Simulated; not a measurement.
# YTiSb2: from a guess to a relaxed structure

The task: take a trial cell of YTiSb2 to zero force and stress.

Method: DFT PBE, scalar-relativistic, plane waves, PAW.

1 further run of the same task is left out (it didn't finish).

## (1) The starting structure

It takes space group P4/mmm (No. 123, tetragonal). The conventional cell has a = 3.797 Å, b = 3.797 Å, c = 4.560 Å, α = 90.00°, β = 90.00°, γ = 90.00°. Around Y (site symmetry 4/mmm) lie 2 Ti at 2.28 Å. Around Ti (site symmetry 4/mmm) lie 4 Sb at 1.90 Å. Sb (site symmetry mmm) has 2 Ti at 1.90 Å as nearest neighbours.

Structure file:

```
CELL_PARAMETERS angstrom
3.79724 0.00000 0.00000
0.00000 3.79724 0.00000
0.00000 0.00000 4.55973
ATOMIC_POSITIONS crystal
Y 0.00000 0.00000 0.00000
Ti 0.00000 0.00000 0.50000
Sb 0.00000 0.50000 0.50000
Sb 0.50000 0.00000 0.50000
```

Recipe of the guess: random cell by space group and Wyckoff sites (P4/mmm, No. 123). The dimensions are guesses.

## (2) The guess as it stands, on a coarse mesh

input.yaml

```yaml
crystal:
  lattice:
    - [3.79724073, 0.0, 0.0]
    - [0.0, 3.79724073, 0.0]
    - [0.0, 0.0, 4.55972848]
  atoms:
    - { symbol: "Y", position: [0.0, 0.0, 0.0] }
    - { symbol: Ti, position: [0.0, 0.0, 0.5] }
    - { symbol: Sb, position: [0.0, 0.5, 0.5] }
    - { symbol: Sb, position: [0.5, 0.0, 0.5] }
basis:
  ecutwfc: 420
kpoints:
  mp_grid: { grid: [4, 4, 4] }
hamiltonian:
  xc: pbe
scf:
  occupations: { method: gaussian, width: 0.1 }
  lower_state_search: "off"
output:
  forces: true
  stress: true
  eigenvalues: true
```

The run is started by

```
dft run input.yaml --threads 1 --pin off --max-ram 2048MiB --backend cpu --events-out ev --progress --plain --runs-dir out
```

The log of the run (excerpt; [...] marks lines left out):

```text
[...]
SCF converged after 8 iterations
Free energy (F): -19289.476749 eV
[...]
E sigma→0 (E₀):  -19289.468106 eV
Entropy (-TS):   -0.017286 eV (-4.322 meV/atom)
Fermi energy:    19.201148 eV
[...]
--- Forces (eV/Å), atoms counted from 1 ---
  atom   1  Y     -0.00000000     0.00000000     0.00000000
  atom   2  Ti     0.00000000     0.00000000     0.00000000
  atom   3  Sb     0.00000000    -0.00000000     0.00000000
  atom   4  Sb     0.00000000    -0.00000000    -0.00000000
[...]
--- Stress (GPa, compression-positive) ---
      243.332824      -0.000000       0.000000
       -0.000000     243.332824       0.000000
        0.000000       0.000000      70.773678
  P = ⅓ Tr σ = 185.8131 GPa (1858.131 kbar)
--- Band table (eV; the first three rows and the last of 18) ---
[...]
```

Wall time 2.8 s (1 thread of Arm Neoverse V1, shared host); peak memory 0.36 GiB.

From the probe: pressure 185.8 GPa, largest force 0.00 eV/Å, gap on this mesh none (metal). A cheap, loose relaxation comes first.

## (3) Coarse relaxation

Changes to input.yaml since step 2:

```diff
@@ -23 +23,6 @@
   eigenvalues: true
+relax:
+  adjacent_minimum: "off"
+  f_tol: 0.04
+  max_steps: 70
+  cell: { stress_tol: 0.4 }
```

The run is started by

```
dft run input.yaml --threads 1 --pin off --max-ram 2048MiB --backend cpu --events-out ev --progress --plain --runs-dir out
```

The log of the run:

```text
Warning: RAYON_NUM_THREADS=1 ignored (pool sized by the plan → 1); use --threads N
Engine: dft, aarch64-unknown-linux-gnu
Pseudopotentials: kind: paw
Pseudopotential: Y, paw, valence charge 11, recommended cutoff 420 eV (normal), Y.paw
Pseudopotential: Ti, paw, valence charge 12, recommended cutoff 420 eV (normal), Ti.paw
Pseudopotential: Sb, paw, valence charge 15, recommended cutoff 420 eV (normal), Sb.paw
Functional definition: PBE
  parameter kappa = 0.804
  parameter beta = 0.06672455060314922
  exchange = pbe_x(kappa = kappa, mu = beta*pi^2/3)
  correlation = pbe_c(beta = beta)
Crystal: 4 atoms, lattice volume = 65.747 Å³
Basis set: ecut = 420 eV, 1295 PW (Γ), exchange–correlation on 54×54×64 points (8 copies of the dense FFT grid, shifted against one another)
Bands: 32, of which v1, the nominal top of the filled ones, is band 27 counted from 1 (26 counted from 0)
Symmetry: 16 space group operations
Space group: P4/mmm (ITA 123), of the structure as read, at distance tolerance 4.0e-5 Å
k-points: 18 of 64
Non-local potential: Y, projectors of the file, l = 0: 3, l = 1: 2, l = 2: 2, l = 3: 1
Non-local potential: Ti, projectors of the file, l = 0: 3, l = 1: 2, l = 2: 3, l = 3: 1
Non-local potential: Sb, projectors of the file, l = 0: 2, l = 1: 2, l = 2: 2, l = 3: 2
PAW form: soft (Blöchl's): semilocal exchange-correlation on the pseudo side does not see the compensation charge
PAW one-centre angular grid: Y, 590 points (default); XC on 64 Gauss nodes
PAW one-centre angular grid: Ti, 590 points (default); XC on 64 Gauss nodes
PAW one-centre angular grid: Sb, 590 points (default); XC on 64 Gauss nodes
Initial density: superposition of atomic densities (neutral atoms: chi_scale 0, normalization atom), corrected by the library's trained network
Initial wavefunctions: pseudopotential atomic-orbital guess
Functional: x = pbe(κ = 0.804, μ = 0.2195149727645171), c = pbe(β = 0.06672455060314922)
SCF iter   1: F=—  HF=-19289.771769 eV  |F-HF|=—  |Δ(HF+E_count)|=         —  Δρ=3.98e-2  dr2=2.03e0  ethr=1.77e-3  ⟨swp⟩=6.2  Hψ=2601  notcnv=0
preconditioner: auto → Kerker (q_TF=auto, 2.632 Å⁻¹)  [metal: Δε(μ)=0.079 eV  Ē_g=7.480 eV  σ=0.100 eV  W_gap=0.42  n_scr=18 (ndim 8)  ℏωp=18.9 eV  f_vac=0.000  D(μ)=2.43/eV (n_scr^D=18)]
SCF iter   2: F=—  HF=-19289.598106 eV  |F-HF|=—  |Δ(HF+E_count)|=   1.74e-1  Δρ=2.20e-2  dr2=7.05e-1  ethr=1.77e-3  ⟨swp⟩=2.1  Hψ=798  notcnv=0  defer=12
preconditioner: auto → Resta (q_TF=auto, 2.632 Å⁻¹)  ε∞=7.4  [insulator: Δε(μ)=0.247 eV  Ē_g=7.441 eV  σ=0.100 eV  W_gap=0.90  n_scr=18 (ndim 8)  ℏωp=18.9 eV  f_vac=0.000  D(μ)=0.72/eV (n_scr^D=2)  ε∞_Penn≈7.4]
SCF iter   3: F=—  HF=-19289.478506 eV  |F-HF|=—  |Δ(HF+E_count)|=   1.20e-1  Δρ=2.87e-3  dr2=1.29e-2  ethr=1.33e-3  ⟨swp⟩=2.1  Hψ=738  notcnv=0  defer=13
SCF iter   4: F=—  HF=-19289.476976 eV  |F-HF|=—  |Δ(HF+E_count)|=   1.53e-3  Δρ=1.05e-3  dr2=1.07e-3  ethr=2.43e-5  ⟨swp⟩=2.1  Hψ=848  notcnv=0  defer=13
SCF iter   5: F=—  HF=-19289.476729 eV  |F-HF|=—  |Δ(HF+E_count)|=   2.47e-4  Δρ=2.56e-4  dr2=8.29e-5  ethr=2.02e-6  ⟨swp⟩=2.0  Hψ=750  notcnv=0  defer=13
SCF iter   6: F=—  HF=-19289.476750 eV  |F-HF|=—  |Δ(HF+E_count)|=   2.09e-5  Δρ=9.09e-5  dr2=6.71e-6  ethr=1.56e-7  ⟨swp⟩=3.0  Hψ=1028  notcnv=0  defer=13
SCF iter   7: F=—  HF=-19289.476750 eV  |F-HF|=—  |Δ(HF+E_count)|=   8.62e-7  Δρ=2.98e-5  dr2=8.11e-7  ethr=1.27e-8  ⟨swp⟩=2.0  Hψ=942  notcnv=0  defer=13
SCF iter   8: F=-19289.476749 eV  HF=-19289.476749 eV  |F-HF|=7.61e-9  |Δ(HF+E_count)|=   9.81e-8  Δρ=7.59e-6  dr2=5.01e-8  ethr=1.89e-10  ⟨swp⟩=9.8  Hψ=2679  notcnv=0
SCF 1 converged in 8 iterations: F = -19289.476749 eV  dr2 = 5.01e-8
relax step   1: F+E_penalty+E_count = -19289.47674943 eV  Δ(F+E_penalty+E_count) = +0.000e0 eV  max|allowed force component| = 1.432e-28 eV/Å  Δτ_max = 0.0000 Å  P = +185.813 GPa  Ω = 65.747 Å³  (8 SCF iters, dr2 threshold 1.00e-7 eV, accepted)
Crystal: 4 atoms, lattice volume = 73.375 Å³
Basis set: ecut = 420 eV, 1447 PW (Γ), exchange–correlation on 54×54×64 points (8 copies of the dense FFT grid, shifted against one another)
Initial density: handed on by an earlier stage of this run
Initial wavefunctions: those handed on with the density
SCF iter   1: F=—  HF=-19299.191044 eV  |F-HF|=—  |Δ(HF+E_count)|=         —  Δρ=6.89e-2  dr2=7.24e0  ethr=3.10e-3  ⟨swp⟩=7.8  Hψ=2659  notcnv=0
preconditioner: auto → Kerker (q_TF=auto, 2.584 Å⁻¹)  [metal: Δε(μ)=0.044 eV  Ē_g=7.165 eV  σ=0.100 eV  W_gap=0.24  n_scr=18 (ndim 8)  ℏωp=17.9 eV  f_vac=0.008  D(μ)=4.41/eV (n_scr^D=40)]
SCF iter   2: F=—  HF=-19298.305290 eV  |F-HF|=—  |Δ(HF+E_count)|=   8.86e-1  Δρ=2.73e-2  dr2=6.45e-1  ethr=3.10e-3  ⟨swp⟩=3.7  Hψ=1386  notcnv=0  defer=8
SCF iter   3: F=—  HF=-19298.206222 eV  |F-HF|=—  |Δ(HF+E_count)|=   9.91e-2  Δρ=7.93e-3  dr2=1.00e-1  ethr=1.22e-3  ⟨swp⟩=2.8  Hψ=911  notcnv=0  defer=12
SCF iter   4: F=—  HF=-19298.183929 eV  |F-HF|=—  |Δ(HF+E_count)|=   2.23e-2  Δρ=3.51e-3  dr2=1.85e-2  ethr=1.89e-4  ⟨swp⟩=2.0  Hψ=803  notcnv=0  defer=12
SCF iter   5: F=—  HF=-19298.181257 eV  |F-HF|=—  |Δ(HF+E_count)|=   2.67e-3  Δρ=1.00e-3  dr2=1.21e-3  ethr=3.48e-5  ⟨swp⟩=2.0  Hψ=738  notcnv=0  defer=12
SCF iter   6: F=—  HF=-19298.181211 eV  |F-HF|=—  |Δ(HF+E_count)|=   4.64e-5  Δρ=3.94e-4  dr2=1.62e-4  ethr=2.28e-6  ⟨swp⟩=2.0  Hψ=716  notcnv=0  defer=12
SCF iter   7: F=—  HF=-19298.181258 eV  |F-HF|=—  |Δ(HF+E_count)|=   4.76e-5  Δρ=9.65e-5  dr2=1.14e-5  ethr=3.05e-7  ⟨swp⟩=2.0  Hψ=696  notcnv=0  defer=12
SCF iter   8: F=—  HF=-19298.181259 eV  |F-HF|=—  |Δ(HF+E_count)|=   8.71e-7  Δρ=3.80e-5  dr2=2.14e-6  ethr=2.14e-8  ⟨swp⟩=2.1  Hψ=946  notcnv=0  defer=12
SCF iter   9: F=—  HF=-19298.181259 eV  |F-HF|=—  |Δ(HF+E_count)|=   2.06e-7  Δρ=2.09e-5  dr2=6.63e-7  ethr=4.03e-9  ⟨swp⟩=1.9  Hψ=610  notcnv=0  defer=12
SCF iter  10: F=-19298.181259 eV  HF=-19298.181259 eV  |F-HF|=1.30e-9  |Δ(HF+E_count)|=  1.89e-10  Δρ=4.57e-6  dr2=2.10e-8  ethr=7.55e-10  ⟨swp⟩=8.0  Hψ=2254  notcnv=0
SCF 2 converged in 10 iterations: F = -19298.181259 eV  dr2 = 2.10e-8
relax step   2: F+E_penalty+E_count = -19298.18125949 eV  Δ(F+E_penalty+E_count) = -8.705e0 eV  max|allowed force component| = 2.939e-29 eV/Å  Δτ_max = 0.0000 Å  P = +128.130 GPa  Ω = 73.375 Å³  energy of the carried Pulay correction = -9.529e-3 eV  (10 SCF iters, dr2 threshold 4.00e-7 eV, accepted)
Crystal: 4 atoms, lattice volume = 81.752 Å³
Basis set: ecut = 420 eV, 1607 PW (Γ), exchange–correlation on 54×54×64 points (8 copies of the dense FFT grid, shifted against one another)
SCF iter   1: F=—  HF=-19305.252058 eV  |F-HF|=—  |Δ(HF+E_count)|=         —  Δρ=5.43e-2  dr2=5.21e0  ethr=3.10e-3  ⟨swp⟩=8.9  Hψ=2743  notcnv=0
preconditioner: auto → LDOS  [metal: Δε(μ)=0.052 eV  Ē_g=6.789 eV  σ=0.100 eV  W_gap=0.29  n_scr=26 (ndim 8)  ℏωp=16.9 eV  f_vac=0.044  D(μ)=4.14/eV (n_scr^D=32)  β→1.0]
SCF iter   2: F=—  HF=-19304.621872 eV  |F-HF|=—  |Δ(HF+E_count)|=   6.30e-1  Δρ=1.87e-2  dr2=1.79e-1  ethr=3.10e-3  ⟨swp⟩=2.9  Hψ=978  notcnv=0  defer=13
SCF iter   3: F=—  HF=-19304.616932 eV  |F-HF|=—  |Δ(HF+E_count)|=   4.94e-3  Δρ=7.56e-3  dr2=5.78e-2  ethr=3.38e-4  ⟨swp⟩=2.3  Hψ=1207  notcnv=0  defer=14
SCF iter   4: F=—  HF=-19304.611962 eV  |F-HF|=—  |Δ(HF+E_count)|=   4.97e-3  Δρ=3.01e-3  dr2=1.13e-2  ethr=1.09e-4  ⟨swp⟩=2.0  Hψ=724  notcnv=0  defer=14
SCF iter   5: F=—  HF=-19304.610684 eV  |F-HF|=—  |Δ(HF+E_count)|=   1.28e-3  Δρ=1.09e-3  dr2=1.07e-3  ethr=2.12e-5  ⟨swp⟩=2.8  Hψ=962  notcnv=0  defer=14
SCF iter   6: F=—  HF=-19304.610592 eV  |F-HF|=—  |Δ(HF+E_count)|=   9.12e-5  Δρ=4.11e-4  dr2=1.25e-4  ethr=2.01e-6  ⟨swp⟩=3.0  Hψ=1027  notcnv=0  defer=14
SCF iter   7: F=—  HF=-19304.610731 eV  |F-HF|=—  |Δ(HF+E_count)|=   1.39e-4  Δρ=1.12e-4  dr2=1.15e-5  ethr=2.36e-7  ⟨swp⟩=2.2  Hψ=688  notcnv=0  defer=13
SCF iter   8: F=—  HF=-19304.610730 eV  |F-HF|=—  |Δ(HF+E_count)|=   1.02e-6  Δρ=4.47e-5  dr2=1.19e-6  ethr=2.17e-8  ⟨swp⟩=2.4  Hψ=840  notcnv=0  defer=13
SCF iter   9: F=-19304.610730 eV  HF=-19304.610730 eV  |F-HF|=1.63e-9  |Δ(HF+E_count)|=   1.87e-7  Δρ=1.13e-5  dr2=6.59e-8  ethr=7.55e-10  ⟨swp⟩=8.6  Hψ=2693  notcnv=0
SCF 3 converged in 9 iterations: F = -19304.610730 eV  dr2 = 6.59e-8
relax step   3: F+E_penalty+E_count = -19304.61073012 eV  Δ(F+E_penalty+E_count) = -6.429e0 eV  max|allowed force component| = 5.128e-30 eV/Å  Δτ_max = 0.0000 Å  P = +87.812 GPa  Ω = 81.752 Å³  energy of the carried Pulay correction = -1.886e-2 eV  (9 SCF iters, dr2 threshold 4.00e-7 eV, accepted)
[... from here on, the SCF cycles and remarks between the steps are left out ...]
relax step   4: F+E_penalty+E_count = -19309.20664640 eV  Δ(F+E_penalty+E_count) = -4.596e0 eV  max|allowed force component| = 8.007e-29 eV/Å  Δτ_max = 0.0000 Å  P = +57.054 GPa  Ω = 90.733 Å³  energy of the carried Pulay correction = -2.782e-2 eV  (9 SCF iters, dr2 threshold 4.00e-7 eV, accepted)
relax step   5: F+E_penalty+E_count = -19312.25822118 eV  Δ(F+E_penalty+E_count) = -3.052e0 eV  max|allowed force component| = 1.397e-29 eV/Å  Δτ_max = 0.0000 Å  P = +33.309 GPa  Ω = 100.616 Å³  energy of the carried Pulay correction = -3.657e-2 eV  (9 SCF iters, dr2 threshold 4.00e-7 eV, accepted)
relax step   6: F+E_penalty+E_count = -19313.95832671 eV  Δ(F+E_penalty+E_count) = -1.700e0 eV  max|allowed force component| = 4.536e-30 eV/Å  Δτ_max = 0.0000 Å  P = +13.810 GPa  Ω = 111.439 Å³  energy of the carried Pulay correction = -4.508e-2 eV  (8 SCF iters, dr2 threshold 4.00e-7 eV, accepted)
relax step   7: F+E_penalty+E_count = -19314.36558037 eV  Δ(F+E_penalty+E_count) = -4.073e-1 eV  max|allowed force component| = 1.928e-29 eV/Å  Δτ_max = 0.0000 Å  P = -0.007 GPa  Ω = 120.695 Å³  energy of the carried Pulay correction = -5.156e-2 eV  (10 SCF iters, dr2 threshold 4.00e-7 eV, accepted)
relax step   8: F+E_penalty+E_count = -19315.62587660 eV  Δ(F+E_penalty+E_count) = -1.260e0 eV  max|allowed force component| = 1.913e-29 eV/Å  Δτ_max = 0.0000 Å  P = +13.210 GPa  Ω = 120.695 Å³  stress off target by 1.70e1 GPa  SCF on the basis re-selected at this cell (its energy is not comparable with the rows above)  (8 SCF iters)
relax step   9: F+E_penalty+E_count = -19316.28405632 eV  Δ(F+E_penalty+E_count) = -6.582e-1 eV  max|allowed force component| = 4.758e-30 eV/Å  Δτ_max = 0.0000 Å  P = +7.108 GPa  Ω = 130.349 Å³  energy of the carried Pulay correction = -1.879e-3 eV  (9 SCF iters, dr2 threshold 4.00e-7 eV, accepted)
relax step  10: F+E_penalty+E_count = -19316.64894570 eV  Δ(F+E_penalty+E_count) = -3.649e-1 eV  max|allowed force component| = 1.011e-29 eV/Å  Δτ_max = 0.0000 Å  P = +1.694 GPa  Ω = 142.584 Å³  energy of the carried Pulay correction = -5.576e-3 eV  (10 SCF iters, dr2 threshold 4.00e-7 eV, accepted)
relax step  11: F+E_penalty+E_count = -19316.67863109 eV  Δ(F+E_penalty+E_count) = -2.969e-2 eV  max|allowed force component| = 9.466e-30 eV/Å  Δτ_max = 0.0000 Å  P = -0.198 GPa  Ω = 148.158 Å³  energy of the carried Pulay correction = -7.214e-3 eV  (7 SCF iters, dr2 threshold 4.00e-7 eV, accepted)
iter 1 solved again at ethr=1.11e-7 eV; its pass at ethr=3.10e-3 eV (dr2=5.86e-5 eV) is discarded
SCF iter   1: F=—  HF=-19316.683762 eV  |F-HF|=—  |Δ(HF+E_count)|=         —  Δρ=2.40e-4  dr2=5.38e-6  ethr=1.11e-7  ⟨swp⟩=3.8  Hψ=4009  notcnv=0
preconditioner: auto → LDOS  [metal: Δε(μ)=0.045 eV  Ē_g=4.932 eV  σ=0.100 eV  W_gap=0.24  n_scr=26 (ndim 8)  ℏωp=12.6 eV  f_vac=0.142  D(μ)=4.80/eV (n_scr^D=32)  β→1.0]
SCF iter   2: F=—  HF=-19316.684772 eV  |F-HF|=—  |Δ(HF+E_count)|=   1.01e-3  Δρ=1.38e-4  dr2=4.48e-5  ethr=1.02e-8  ⟨swp⟩=2.2  Hψ=1066  notcnv=0
SCF iter   3: F=—  HF=-19316.684763 eV  |F-HF|=—  |Δ(HF+E_count)|=   9.56e-6  Δρ=2.78e-5  dr2=2.62e-6  ethr=1.02e-8  ⟨swp⟩=2.0  Hψ=1061  notcnv=0
SCF iter   4: F=—  HF=-19316.684768 eV  |F-HF|=—  |Δ(HF+E_count)|=   5.28e-6  Δρ=2.49e-5  dr2=1.32e-6  ethr=4.94e-9  ⟨swp⟩=1.7  Hψ=629  notcnv=0
SCF iter   5: F=—  HF=-19316.684768 eV  |F-HF|=—  |Δ(HF+E_count)|=   1.77e-7  Δρ=2.31e-6  dr2=1.49e-8  ethr=2.49e-9  ⟨swp⟩=1.9  Hψ=666  notcnv=0
SCF iter   6: F=-19316.684768 eV  HF=-19316.684768 eV  |F-HF|=1.16e-10  |Δ(HF+E_count)|=  5.09e-11  Δρ=5.27e-7  dr2=4.80e-10  ethr=4.83e-12  ⟨swp⟩=3.2  Hψ=2516  notcnv=0
SCF 12 converged in 6 iterations: F = -19316.684768 eV  dr2 = 4.80e-10
relax step  12: F+E_penalty+E_count = -19316.68476803 eV  Δ(F+E_penalty+E_count) = -6.137e-3 eV  max|allowed force component| = 9.269e-30 eV/Å  Δτ_max = 0.0000 Å  P = -0.139 GPa  Ω = 148.158 Å³  stress off target by 1.62e-1 GPa  SCF on the basis re-selected at this cell (its energy is not comparable with the rows above)  (6 SCF iters)
basis re-selected at this cell: Δ(F+E_penalty+E_count) = -6.137e-3 eV, ΔP = +0.059 GPa vs the last step (what re-selecting the basis moved, of the pressure what is left beyond the Pulay correction that the steps carried, after the strain that the cell walked since its last selection, with what the two solves' SCF thresholds leave and, on support functions, any second-order correction that the steps lacked; it is no measure of the basis error at this ecutwfc). This SCF's stress stands 1.62e-1 GPa from its target on what of the cell is left free (relax.cell.stress_tol is 4.00e-1 GPa) and its largest allowed force component is 9.27e-30 eV/Å (relax.f_tol is 4.00e-2 eV/Å): within both
SCF converged after 6 iterations
Free energy (F): -19316.684768 eV
Harris-Foulkes:  -19316.684768 eV  (|F-HF|=1.16e-10)
Internal energy: -19316.660791 eV  (E = F + TS)
E sigma→0 (E₀):  -19316.672779 eV
Entropy (-TS):   -0.023977 eV (-5.994 meV/atom)
Fermi energy:    6.916935 eV
--- Per-component energies (eV) ---
  E_band       = -812.158373
  E_kinetic    = 994.035611
  E_local      = -6650.129105  (includes V_loc(G=0)·N_el)
  E_nonlocal   = 785.807302
  E_hartree    = 2894.187592
  E_xc         = -546.516865
  E_vxc        = -512.035272  (∫ρ·V_xc dr)
  E_paw        = -13026.758298  (= ΣΔE_a)
  E_vpaw       = -1218.212548  (= ΣTr[D̂ρ^β])
  E_aug_tail   = 0.000131  (compensation charges beyond the density's cutoff)
  E_ewald      = -3767.287159
  E_smearing   = -0.023977  (= −TS)
  E_closure    = -0.000000  (closes the sum)
  Σ components = -19316.684768   (vs F -19316.684768, Δ=0.00e0)
--- Forces (eV/Å), atoms counted from 1 ---
  atom   1  Y     -0.00000000     0.00000000     0.00000000
  atom   2  Ti     0.00000000    -0.00000000     0.00000000
  atom   3  Sb     0.00000000    -0.00000000     0.00000000
  atom   4  Sb     0.00000000     0.00000000     0.00000000
  max |Σ_I F_I| component: 1.34e-29 eV/Å
--- Stress (GPa, compression-positive) ---
       -0.162463       0.000000       0.000000
        0.000000      -0.162463       0.000000
        0.000000       0.000000      -0.091351
  P = ⅓ Tr σ = -0.1388 GPa (-1.388 kbar)
--- Band table (eV; the first three rows and the last of 18) ---
  k-point 0: bands = ["-49.5239", "-36.7161", "-25.9223", "-25.9223", "-25.8837", "-21.9823", "-21.9717", "-21.9689", "-21.9689", "-21.9098", "-21.8874", "-21.8798", "-21.8720", "-21.8472", "-21.8472", "-16.7867", "-16.7867", "-16.5055", "-3.2087", "-1.4082", "4.2339", "4.2339", "4.8692", "5.3656", "5.8649", "5.8649", "6.8493", "6.9576", "7.0180", "8.0101", "8.0326", "8.0326"]
  k-point 1: bands = ["-49.5238", "-36.7196", "-25.9220", "-25.9220", "-25.8577", "-21.9822", "-21.9716", "-21.9689", "-21.9689", "-21.9098", "-21.8873", "-21.8798", "-21.8720", "-21.8473", "-21.8473", "-16.7880", "-16.7880", "-16.5700", "-3.1337", "-1.3669", "3.7729", "4.1078", "4.1078", "5.9262", "6.3127", "6.3693", "6.3693", "7.1371", "8.0075", "8.0075", "8.1948", "8.9013"]
  k-point 2: bands = ["-49.5237", "-36.7230", "-25.9218", "-25.9218", "-25.8314", "-21.9822", "-21.9715", "-21.9689", "-21.9689", "-21.9098", "-21.8873", "-21.8797", "-21.8720", "-21.8474", "-21.8474", "-16.7893", "-16.7893", "-16.6342", "-3.0558", "-1.3240", "3.1876", "4.0148", "4.0148", "5.3875", "7.0958", "7.0958", "7.2879", "7.7879", "7.7879", "8.0545", "8.1327", "8.6564"]
  k-point 17: bands = ["-49.5230", "-36.7229", "-25.9521", "-25.9521", "-25.8336", "-21.9752", "-21.9752", "-21.9721", "-21.9657", "-21.8878", "-21.8878", "-21.8467", "-21.8441", "-21.8441", "-21.8432", "-16.7931", "-16.7931", "-16.6332", "-1.9217", "-1.9217", "2.5135", "3.4843", "4.4331", "4.4331", "4.9557", "6.7894", "7.4333", "8.0810", "8.4861", "8.4861", "8.7215", "8.7215"]
--- Relaxed structure (10 steps of the walk, 10 accepted, 2 SCFs on fresh bases) ---
  F+E_penalty+E_count = -19316.68476803 eV   max|allowed force component| = 9.269e-30 eV/Å   (the final SCF, on the basis selected at the relaxed cell)
  cell:  # Å, volume = 148.1579 Å³
    - [5.2862372865228, -2.0611120722947463e-33, -2.197009627546233e-32]
    - [1.3884194508974498e-32, 5.2862372865228, -4.713944506003781e-33]
    - [-3.029816091979816e-32, -5.66050681152495e-33, 5.301898850614669]
  atoms:
    - { symbol: Y, position: [6.57718524236459e-34, 4.545900202233438e-35, -7.881324331522583e-36] }
    - { symbol: Ti, position: [-5.521433353156916e-34, -3.169074220759058e-34, 0.49999999999999994] }
    - { symbol: Sb, position: [-8.993017034350769e-35, 0.5, 0.49999999999999994] }
    - { symbol: Sb, position: [0.5, 6.94494983482963e-34, 0.49999999999999994] }
```

Run time: 52 s. Hardware: 1 thread of Arm Neoverse V1, shared host; peak memory 0.44 GiB.

Step by step:

| step | energy from step 1 (eV/cell) | largest force component (eV/Å) | pressure (GPa) | volume (Å³) |
| --- | --- | --- | --- | --- |
| 1 | 0.0000 | 0.0000 | 185.81 | 65.75 |
| 2 | -8.7045 | 0.0000 | 128.13 | 73.38 |
| 3 | -15.1340 | 0.0000 | 87.81 | 81.75 |
| 4 | -19.7299 | 0.0000 | 57.05 | 90.73 |
| 5 | -22.7815 | 0.0000 | 33.31 | 100.62 |
| 6 | -24.4816 | 0.0000 | 13.81 | 111.44 |
| 7 | -24.8888 | 0.0000 | -0.01 | 120.70 |
| 8 | -26.1491 | 0.0000 | 13.21 | 120.70 |
| 9 | -26.8073 | 0.0000 | 7.11 | 130.35 |
| 10 | -27.1722 | 0.0000 | 1.69 | 142.58 |
| 11 | -27.2019 | 0.0000 | -0.20 | 148.16 |
| 12 | -27.2080 | 0.0000 | -0.14 | 148.16 |

Step 1 is the start. Steps 8, 12 each repeat the geometry before them on a plane-wave basis chosen anew, so the energy can jump there without any move.

|  | before | after | change |
| --- | --- | --- | --- |
| a (Å) | 3.797 | 5.286 | +39.2 % |
| b (Å) | 3.797 | 5.286 | +39.2 % |
| c (Å) | 4.560 | 5.302 | +16.3 % |
| volume (Å³/atom) | 16.44 | 37.04 | +125.3 % |
| shortest distance (Å) | 1.899 | 2.643 | +39.2 % |
| space group (0.01 Å) | P4/mmm | P4/mmm | same |

The run keeps the 16 symmetry operations of the start, so it could not have lowered the symmetry.

(Part 1 of 2 ends here.)
